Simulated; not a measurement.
# C3H3F5N2: geometry at several levels, part 2 of 3

Aim: geometry at several levels, for C3H3F5N2, with the cost of each level.

Gaussian bases. The steps go on from the part before.

## Step 5: Relaxation, LDA/def2-SVP

The input, input.yaml:

```yaml
crystal:
  periodic: [false, false, false]
  atoms:
    - { symbol: "N", position_ang: [-2.48069869, 0.65995532, -0.31382904] }
    - { symbol: C, position_ang: [-1.54557978, -0.21748641, -0.25853962] }
    - { symbol: "N", position_ang: [-1.74938096, -1.50476844, 0.1675627] }
    - { symbol: C, position_ang: [-0.07259781, 0.07399439, -0.6006396] }
    - { symbol: F, position_ang: [0.41114332, -0.88554845, -1.45371103] }
    - { symbol: F, position_ang: [0.02325713, 1.28176606, -1.21669204] }
    - { symbol: C, position_ang: [0.8730626, 0.10670487, 0.63403139] }
    - { symbol: F, position_ang: [0.3661798, 0.92286305, 1.57532656] }
    - { symbol: F, position_ang: [2.09051944, 0.55147361, 0.28510684] }
    - { symbol: F, position_ang: [1.00319219, -1.12956461, 1.1544981] }
    - { symbol: H, position_ang: [-2.09069066, 1.56962497, -0.59991665] }
    - { symbol: H, position_ang: [-1.09664251, -2.22934653, -0.12947736] }
    - { symbol: H, position_ang: [-2.72496408, -1.78226784, 0.28708974] }
basis:
  gaussian: { orbitals: def2-SVP }
hamiltonian:
  xc: lda
relax:
  f_tol: 0.004
  max_steps: 150
```

The run is started by

```bash
$ dft run input.yaml --threads 4 --pin off --max-ram 10240MiB --backend cpu --events-out ev --progress --plain --runs-dir out
```

Standard output:

```text
Warning: RAYON_NUM_THREADS=4 ignored (pool sized by the plan → 4); use --threads N
The last accepted step is kept in <dir> (removed where the run ends without a failure and the disk answers)
Engine: dft, x86_64-unknown-linux-gnu
Functional definition: SPW92
  exchange = slater_x
  correlation = pw_c
1732 factors; their error is unknown
mean field evaluation 1: about -19561.1247 eV, gradient 7.4e1 eV
mean field evaluation 2: about -19516.7948 eV, gradient 1.5e2 eV
mean field evaluation 4: about -19570.5708 eV, gradient 2.2e1 eV
mean field evaluation 8: about -19571.5820 eV, gradient 2.2e-1 eV
mean field evaluation 16: about -19571.4552 eV, gradient 1.0e-3 eV
mean field -19571.45519133 eV, -719.2377122727 hartree, gradient 2.6e-5 eV, S^2 0.000000; 0 other end points of the search recorded, 0 dependent functions left out
the calculation of the forces begins
reference -19571.45521599 eV, -719.2377131788 hartree; 40, 40 occupied and 115, 115 virtual orbitals, 1732 factors
relax step   1: F+E_penalty+E_count = -19571.45519133 eV  Δ(F+E_penalty+E_count) = +0.000e0 eV  max|allowed force component| = 8.907e-1 eV/Å  Δτ_max = 0.0000 Å  (32 SCF iters, accepted)
these checks for a lower state are left out or cut short: starts, cluster_reference, orbital_swaps, neighbouring_geometries, increment
1732 factors; their error is unknown
mean field -19571.52547551 eV, -719.2402951685 hartree, gradient 1.3e-5 eV, S^2 0.000000; 0 other end points of the search recorded, 0 dependent functions left out
the calculation of the forces begins
reference -19571.52550022 eV, -719.2402960767 hartree; 40, 40 occupied and 115, 115 virtual orbitals, 1732 factors
relax step   2: F+E_penalty+E_count = -19571.52547551 eV  Δ(F+E_penalty+E_count) = -7.028e-2 eV  max|allowed force component| = 3.369e-1 eV/Å  Δτ_max = 0.0418 Å  (32 SCF iters, accepted)
these checks for a lower state are left out or cut short: starts, cluster_reference, orbital_swaps, neighbouring_geometries, increment
1732 factors; their error is unknown
mean field evaluation 32: about -19571.5363 eV, gradient 3.4e-1 eV
mean field -19571.53655020 eV, -719.2407021559 hartree, gradient 1.2e-5 eV, S^2 0.000000; 0 other end points of the search recorded, 0 dependent functions left out
the calculation of the forces begins
reference -19571.53657495 eV, -719.2407030653 hartree; 40, 40 occupied and 115, 115 virtual orbitals, 1732 factors
relax step   3: F+E_penalty+E_count = -19571.53655020 eV  Δ(F+E_penalty+E_count) = -1.107e-2 eV  max|allowed force component| = 7.277e-2 eV/Å  Δτ_max = 0.0311 Å  (33 SCF iters, accepted)
these checks for a lower state are left out or cut short: starts, cluster_reference, orbital_swaps, neighbouring_geometries, increment
1732 factors; their error is unknown
mean field -19571.53814154 eV, -719.2407606366 hartree, gradient 1.2e-5 eV, S^2 0.000000; 0 other end points of the search recorded, 0 dependent functions left out
the calculation of the forces begins
reference -19571.53816625 eV, -719.2407615445 hartree; 40, 40 occupied and 115, 115 virtual orbitals, 1732 factors
relax step   4: F+E_penalty+E_count = -19571.53814154 eV  Δ(F+E_penalty+E_count) = -1.591e-3 eV  max|allowed force component| = 4.975e-2 eV/Å  Δτ_max = 0.0316 Å  (32 SCF iters, accepted)
these checks for a lower state are left out or cut short: starts, cluster_reference, orbital_swaps, neighbouring_geometries, increment
1732 factors; their error is unknown
mean field -19571.53987553 eV, -719.2408243595 hartree, gradient 1.2e-5 eV, S^2 0.000000; 0 other end points of the search recorded, 0 dependent functions left out
the calculation of the forces begins
reference -19571.53990021 eV, -719.2408252664 hartree; 40, 40 occupied and 115, 115 virtual orbitals, 1732 factors
relax step   5: F+E_penalty+E_count = -19571.53987553 eV  Δ(F+E_penalty+E_count) = -1.734e-3 eV  max|allowed force component| = 7.567e-2 eV/Å  Δτ_max = 0.0579 Å  (32 SCF iters, accepted)
these checks for a lower state are left out or cut short: starts, cluster_reference, orbital_swaps, neighbouring_geometries, increment
1732 factors; their error is unknown
mean field -19571.54059887 eV, -719.2408509418 hartree, gradient 1.2e-5 eV, S^2 0.000000; 0 other end points of the search recorded, 0 dependent functions left out
the calculation of the forces begins
reference -19571.54062357 eV, -719.2408518495 hartree; 40, 40 occupied and 115, 115 virtual orbitals, 1732 factors
relax step   6: F+E_penalty+E_count = -19571.54059887 eV  Δ(F+E_penalty+E_count) = -7.233e-4 eV  max|allowed force component| = 2.552e-1 eV/Å  Δτ_max = 0.0775 Å  (31 SCF iters, accepted)
these checks for a lower state are left out or cut short: starts, cluster_reference, orbital_swaps, neighbouring_geometries, increment
1732 factors; their error is unknown
mean field evaluation 64: about -19571.5415 eV, gradient 1.2e-5 eV
mean field -19571.54154936 eV, -719.2408858715 hartree, gradient 1.2e-5 eV, S^2 0.000000; 0 other end points of the search recorded, 0 dependent functions left out
the calculation of the forces begins
reference -19571.54157407 eV, -719.2408867797 hartree; 40, 40 occupied and 115, 115 virtual orbitals, 1732 factors
relax step   7: F+E_penalty+E_count = -19571.54154936 eV  Δ(F+E_penalty+E_count) = -9.505e-4 eV  max|allowed force component| = 1.341e-1 eV/Å  Δτ_max = 0.0148 Å  (32 SCF iters, accepted)
these checks for a lower state are left out or cut short: starts, cluster_reference, orbital_swaps, neighbouring_geometries, increment
1732 factors; their error is unknown
mean field -19571.54283982 eV, -719.2409332950 hartree, gradient 1.2e-5 eV, S^2 0.000000; 0 other end points of the search recorded, 0 dependent functions left out
the calculation of the forces begins
reference -19571.54286457 eV, -719.2409342049 hartree; 40, 40 occupied and 115, 115 virtual orbitals, 1732 factors
relax step   8: F+E_penalty+E_count = -19571.54283982 eV  Δ(F+E_penalty+E_count) = -1.290e-3 eV  max|allowed force component| = 3.901e-2 eV/Å  Δτ_max = 0.0431 Å  (31 SCF iters, accepted)
these checks for a lower state are left out or cut short: starts, cluster_reference, orbital_swaps, neighbouring_geometries, increment
1732 factors; their error is unknown
mean field -19571.54442951 eV, -719.2409917153 hartree, gradient 1.2e-5 eV, S^2 0.000000; 0 other end points of the search recorded, 0 dependent functions left out
the calculation of the forces begins
reference -19571.54445432 eV, -719.2409926270 hartree; 40, 40 occupied and 115, 115 virtual orbitals, 1732 factors
relax step   9: F+E_penalty+E_count = -19571.54442951 eV  Δ(F+E_penalty+E_count) = -1.590e-3 eV  max|allowed force component| = 1.469e-1 eV/Å  Δτ_max = 0.1436 Å  (31 SCF iters, accepted)
these checks for a lower state are left out or cut short: starts, cluster_reference, orbital_swaps, neighbouring_geometries, increment
1732 factors; their error is unknown
mean field -19571.54531336 eV, -719.2410241960 hartree, gradient 1.2e-5 eV, S^2 0.000000; 0 other end points of the search recorded, 0 dependent functions left out
the calculation of the forces begins
reference -19571.54533816 eV, -719.2410251074 hartree; 40, 40 occupied and 115, 115 virtual orbitals, 1732 factors
relax step  10: F+E_penalty+E_count = -19571.54531336 eV  Δ(F+E_penalty+E_count) = -8.838e-4 eV  max|allowed force component| = 6.802e-2 eV/Å  Δτ_max = 0.0083 Å  (33 SCF iters, accepted)
these checks for a lower state are left out or cut short: starts, cluster_reference, orbital_swaps, neighbouring_geometries, increment
1732 factors; their error is unknown
mean field -19571.54608718 eV, -719.2410526335 hartree, gradient 1.2e-5 eV, S^2 0.000000; 0 other end points of the search recorded, 0 dependent functions left out
the calculation of the forces begins
reference -19571.54611197 eV, -719.2410535446 hartree; 40, 40 occupied and 115, 115 virtual orbitals, 1732 factors
relax step  11: F+E_penalty+E_count = -19571.54608718 eV  Δ(F+E_penalty+E_count) = -7.738e-4 eV  max|allowed force component| = 3.834e-2 eV/Å  Δτ_max = 0.0206 Å  (32 SCF iters, accepted)
these checks for a lower state are left out or cut short: starts, cluster_reference, orbital_swaps, neighbouring_geometries, increment
1732 factors; their error is unknown
mean field evaluation 96: about -19571.5460 eV, gradient 1.8e-4 eV
mean field -19571.54595715 eV, -719.2410478549 hartree, gradient 1.2e-5 eV, S^2 0.000000; 0 other end points of the search recorded, 0 dependent functions left out
the calculation of the forces begins
reference -19571.54598193 eV, -719.2410487654 hartree; 40, 40 occupied and 115, 115 virtual orbitals, 1732 factors
relax step  12: F+E_penalty+E_count = -19571.54595715 eV  Δ(F+E_penalty+E_count) = +1.300e-4 eV  max|allowed force component| = 5.484e-2 eV/Å  Δτ_max = 0.0211 Å  (32 SCF iters, rejected (line search))
these checks for a lower state are left out or cut short: starts, cluster_reference, orbital_swaps, neighbouring_geometries, increment
1732 factors; their error is unknown
mean field -19571.54630133 eV, -719.2410605035 hartree, gradient 1.2e-5 eV, S^2 0.000000; 0 other end points of the search recorded, 0 dependent functions left out
the calculation of the forces begins
reference -19571.54632612 eV, -719.2410614143 hartree; 40, 40 occupied and 115, 115 virtual orbitals, 1732 factors
relax step  13: F+E_penalty+E_count = -19571.54630133 eV  Δ(F+E_penalty+E_count) = -2.142e-4 eV  max|allowed force component| = 9.231e-3 eV/Å  Δτ_max = 0.0103 Å  (33 SCF iters, accepted)
these checks for a lower state are left out or cut short: starts, cluster_reference, orbital_swaps, neighbouring_geometries, increment
1732 factors; their error is unknown
mean field -19571.54655660 eV, -719.2410698845 hartree, gradient 1.2e-5 eV, S^2 0.000000; 0 other end points of the search recorded, 0 dependent functions left out
the calculation of the forces begins
reference -19571.54658138 eV, -719.2410707949 hartree; 40, 40 occupied and 115, 115 virtual orbitals, 1732 factors
relax step  14: F+E_penalty+E_count = -19571.54655660 eV  Δ(F+E_penalty+E_count) = -2.553e-4 eV  max|allowed force component| = 2.815e-2 eV/Å  Δτ_max = 0.0251 Å  (32 SCF iters, accepted)
these checks for a lower state are left out or cut short: starts, cluster_reference, orbital_swaps, neighbouring_geometries, increment
1732 factors; their error is unknown
mean field -19571.54678775 eV, -719.2410783789 hartree, gradient 1.2e-5 eV, S^2 0.000000; 0 other end points of the search recorded, 0 dependent functions left out
the calculation of the forces begins
reference -19571.54681249 eV, -719.2410792882 hartree; 40, 40 occupied and 115, 115 virtual orbitals, 1732 factors
relax step  15: F+E_penalty+E_count = -19571.54678775 eV  Δ(F+E_penalty+E_count) = -2.311e-4 eV  max|allowed force component| = 6.221e-2 eV/Å  Δτ_max = 0.0495 Å  (32 SCF iters, accepted)
these checks for a lower state are left out or cut short: starts, cluster_reference, orbital_swaps, neighbouring_geometries, increment
1732 factors; their error is unknown
mean field -19571.54697548 eV, -719.2410852777 hartree, gradient 1.2e-5 eV, S^2 0.000000; 0 other end points of the search recorded, 0 dependent functions left out
the calculation of the forces begins
reference -19571.54700022 eV, -719.2410861871 hartree; 40, 40 occupied and 115, 115 virtual orbitals, 1732 factors
relax step  16: F+E_penalty+E_count = -19571.54697548 eV  Δ(F+E_penalty+E_count) = -1.877e-4 eV  max|allowed force component| = 2.776e-2 eV/Å  Δτ_max = 0.0120 Å  (33 SCF iters, accepted)
these checks for a lower state are left out or cut short: starts, cluster_reference, orbital_swaps, neighbouring_geometries, increment
1732 factors; their error is unknown
mean field evaluation 128: about -19571.6718 eV, gradient 7.0e-1 eV
mean field -19571.54703307 eV, -719.2410873945 hartree, gradient 1.2e-5 eV, S^2 0.000000; 0 other end points of the search recorded, 0 dependent functions left out
the calculation of the forces begins
reference -19571.54705780 eV, -719.2410883029 hartree; 40, 40 occupied and 115, 115 virtual orbitals, 1732 factors
relax step  17: F+E_penalty+E_count = -19571.54703307 eV  Δ(F+E_penalty+E_count) = -5.760e-5 eV  max|allowed force component| = 1.772e-2 eV/Å  Δτ_max = 0.0097 Å  (33 SCF iters, accepted)
these checks for a lower state are left out or cut short: starts, cluster_reference, orbital_swaps, neighbouring_geometries, increment
1732 factors; their error is unknown
mean field -19571.54712561 eV, -719.2410907950 hartree, gradient 1.2e-5 eV, S^2 0.000000; 0 other end points of the search recorded, 0 dependent functions left out
the calculation of the forces begins
reference -19571.54715032 eV, -719.2410917033 hartree; 40, 40 occupied and 115, 115 virtual orbitals, 1732 factors
relax step  18: F+E_penalty+E_count = -19571.54712561 eV  Δ(F+E_penalty+E_count) = -9.253e-5 eV  max|allowed force component| = 1.295e-2 eV/Å  Δτ_max = 0.0130 Å  (33 SCF iters, accepted)
these checks for a lower state are left out or cut short: starts, cluster_reference, orbital_swaps, neighbouring_geometries, increment
1732 factors; their error is unknown
mean field -19571.54711161 eV, -719.2410902804 hartree, gradient 1.2e-5 eV, S^2 0.000000; 0 other end points of the search recorded, 0 dependent functions left out
the calculation of the forces begins
reference -19571.54713632 eV, -719.2410911888 hartree; 40, 40 occupied and 115, 115 virtual orbitals, 1732 factors
relax step  19: F+E_penalty+E_count = -19571.54711161 eV  Δ(F+E_penalty+E_count) = +1.400e-5 eV  max|allowed force component| = 1.802e-2 eV/Å  Δτ_max = 0.0087 Å  (33 SCF iters, rejected (line search))
these checks for a lower state are left out or cut short: starts, cluster_reference, orbital_swaps, neighbouring_geometries, increment
1732 factors; their error is unknown
mean field -19571.54714849 eV, -719.2410916358 hartree, gradient 1.2e-5 eV, S^2 0.000000; 0 other end points of the search recorded, 0 dependent functions left out
the calculation of the forces begins
reference -19571.54717320 eV, -719.2410925441 hartree; 40, 40 occupied and 115, 115 virtual orbitals, 1732 factors
relax step  20: F+E_penalty+E_count = -19571.54714849 eV  Δ(F+E_penalty+E_count) = -2.288e-5 eV  max|allowed force component| = 5.685e-3 eV/Å  Δτ_max = 0.0043 Å  (33 SCF iters, accepted)
these checks for a lower state are left out or cut short: starts, cluster_reference, orbital_swaps, neighbouring_geometries, increment
1732 factors; their error is unknown
mean field evaluation 160: about -19571.5471 eV, gradient 2.1e-3 eV
mean field -19571.54714905 eV, -719.2410916565 hartree, gradient 1.2e-5 eV, S^2 0.000000; 0 other end points of the search recorded, 0 dependent functions left out
the calculation of the forces begins
reference -19571.54717376 eV, -719.2410925645 hartree; 40, 40 occupied and 115, 115 virtual orbitals, 1732 factors
relax step  21: F+E_penalty+E_count = -19571.54714905 eV  Δ(F+E_penalty+E_count) = -5.629e-7 eV  max|allowed force component| = 1.250e-2 eV/Å  Δτ_max = 0.0073 Å  (33 SCF iters, accepted)
these checks for a lower state are left out or cut short: starts, cluster_reference, orbital_swaps, neighbouring_geometries, increment
1732 factors; their error is unknown
mean field -19571.54715395 eV, -719.2410918366 hartree, gradient 1.2e-5 eV, S^2 0.000000; 0 other end points of the search recorded, 0 dependent functions left out
the calculation of the forces begins
reference -19571.54717866 eV, -719.2410927447 hartree; 40, 40 occupied and 115, 115 virtual orbitals, 1732 factors
relax step  22: F+E_penalty+E_count = -19571.54715395 eV  Δ(F+E_penalty+E_count) = -4.903e-6 eV  max|allowed force component| = 2.558e-3 eV/Å  Δτ_max = 0.0014 Å  (34 SCF iters, accepted)
1732 factors; their error is unknown
mean field evaluation 192: about -19571.5472 eV, gradient 4.9e-5 eV
mean field -19571.54715395 eV, -719.2410918366 hartree, gradient 2.1e-5 eV, S^2 0.000000; 1 other end points of the search recorded, 0 dependent functions left out
the calculation of the forces begins
reference -19571.54717866 eV, -719.2410927447 hartree; 40, 40 occupied and 115, 115 virtual orbitals, 1732 factors
Total energy: -19571.54717866 eV, -719.2410927447 hartree
Atom 0 at    -2.497123     0.633757    -0.476843 Å, force    -0.000974    -0.001876    -0.001940 eV/Å
Atom 1 at    -1.544659    -0.194033    -0.295974 Å, force     0.001177     0.001753     0.001536 eV/Å
Atom 2 at    -1.721676    -1.457215     0.151723 Å, force     0.002558    -0.001917     0.000750 eV/Å
Atom 3 at    -0.091538     0.134267    -0.609442 Å, force    -0.001529     0.000066    -0.001681 eV/Å
Atom 4 at     0.382681    -0.690376    -1.562432 Å, force     0.000156     0.000560     0.000610 eV/Å
Atom 5 at    -0.004420     1.398018    -1.050156 Å, force     0.000743    -0.001043     0.000372 eV/Å
Atom 6 at     0.843589     0.010022     0.597060 Å, force     0.000145     0.000352    -0.000527 eV/Å
Atom 7 at     0.348160     0.674425     1.629957 Å, force     0.000146    -0.000009    -0.000049 eV/Å
Atom 8 at     2.044530     0.481526     0.312184 Å, force    -0.000066    -0.000142     0.000460 eV/Å
Atom 9 at     0.968818    -1.279169     0.937243 Å, force     0.000375     0.000277    -0.000250 eV/Å
Atom 10 at    -2.121273     1.525872    -0.834840 Å, force     0.000294     0.000862     0.001136 eV/Å
Atom 11 at    -0.928272    -2.069388     0.343950 Å, force    -0.002312     0.000731    -0.000433 eV/Å
Atom 12 at    -2.672017    -1.750308     0.388380 Å, force    -0.000713     0.000387     0.000016 eV/Å
Dipole moment:     0.087058    -0.363127     0.155409 e Å
```

Run time: 47 s. Hardware: 4 threads of Intel Xeon Platinum 8488C (Sapphire Rapids), shared host; peak memory 0.24 GiB.

Relaxation path:

| step | E - E(step 1) (eV) | largest force component (eV/Å) |
| --- | --- | --- |
| 1 | 0.0000 | 0.8907 |
| 2 | -0.0703 | 0.3369 |
| 3 | -0.0814 | 0.0728 |
| 4 | -0.0830 | 0.0498 |
| 5 | -0.0847 | 0.0757 |
| 6 | -0.0854 | 0.2552 |
| 7 | -0.0864 | 0.1341 |
| 8 | -0.0876 | 0.0390 |
| 9 | -0.0892 | 0.1469 |
| 10 | -0.0901 | 0.0680 |
| 11 | -0.0909 | 0.0383 |
| 12 | -0.0908 | 0.0548 |
| 13 | -0.0911 | 0.0092 |
| 14 | -0.0914 | 0.0281 |
| 15 | -0.0916 | 0.0622 |
| 16 | -0.0918 | 0.0278 |
| 17 | -0.0918 | 0.0177 |
| 18 | -0.0919 | 0.0129 |
| 19 | -0.0919 | 0.0180 |
| 20 | -0.0920 | 0.0057 |
| 21 | -0.0920 | 0.0125 |
| 22 | -0.0920 | 0.0026 |

Step 1 is the start. Steps 12, 19 were tried and not accepted.

Before: Bond lengths: N1–C2 1.284 Å, C2–N3 1.371 Å, C2–C4 1.540 Å, C4–F5 1.372 Å, C4–F6 1.359 Å, C4–C7 1.556 Å, C7–F8 1.345 Å, C7–F9 1.342 Å, C7–F10 1.348 Å, N1–H11 1.030 Å, N3–H12 1.019 Å, N3–H13 1.021 Å. Angles (14 of 19 angles, heavy atoms first): N1–C2–N3 123.2°, N1–C2–C4 123.9°, N3–C2–C4 112.9°, C2–C4–F5 110.1°, C2–C4–F6 109.7°, C2–C4–C7 114.1°, F5–C4–F6 108.3°, F5–C4–C7 107.1°, F6–C4–C7 107.3°, C4–C7–F8 109.8°, C4–C7–F9 110.6°, C4–C7–F10 110.2°, F8–C7–F9 108.8°, F8–C7–F10 108.8°.

After: Bond lengths: N1–C2 1.275 Å, C2–N3 1.352 Å, C2–C4 1.522 Å, C4–F5 1.347 Å, C4–F6 1.341 Å, C4–C7 1.532 Å, C7–F8 1.324 Å, C7–F9 1.321 Å, C7–F10 1.339 Å, N1–H11 1.032 Å, N3–H12 1.020 Å, N3–H13 1.022 Å. Angles (14 of 19 angles, heavy atoms first): N1–C2–N3 123.8°, N1–C2–C4 123.0°, N3–C2–C4 113.2°, C2–C4–F5 110.5°, C2–C4–F6 109.4°, C2–C4–C7 113.8°, F5–C4–F6 108.8°, F5–C4–C7 107.0°, F6–C4–C7 107.2°, C4–C7–F8 110.2°, C4–C7–F9 110.9°, C4–C7–F10 109.6°, F8–C7–F9 109.2°, F8–C7–F10 108.7°.

(Part 2 of 3 ends here.)
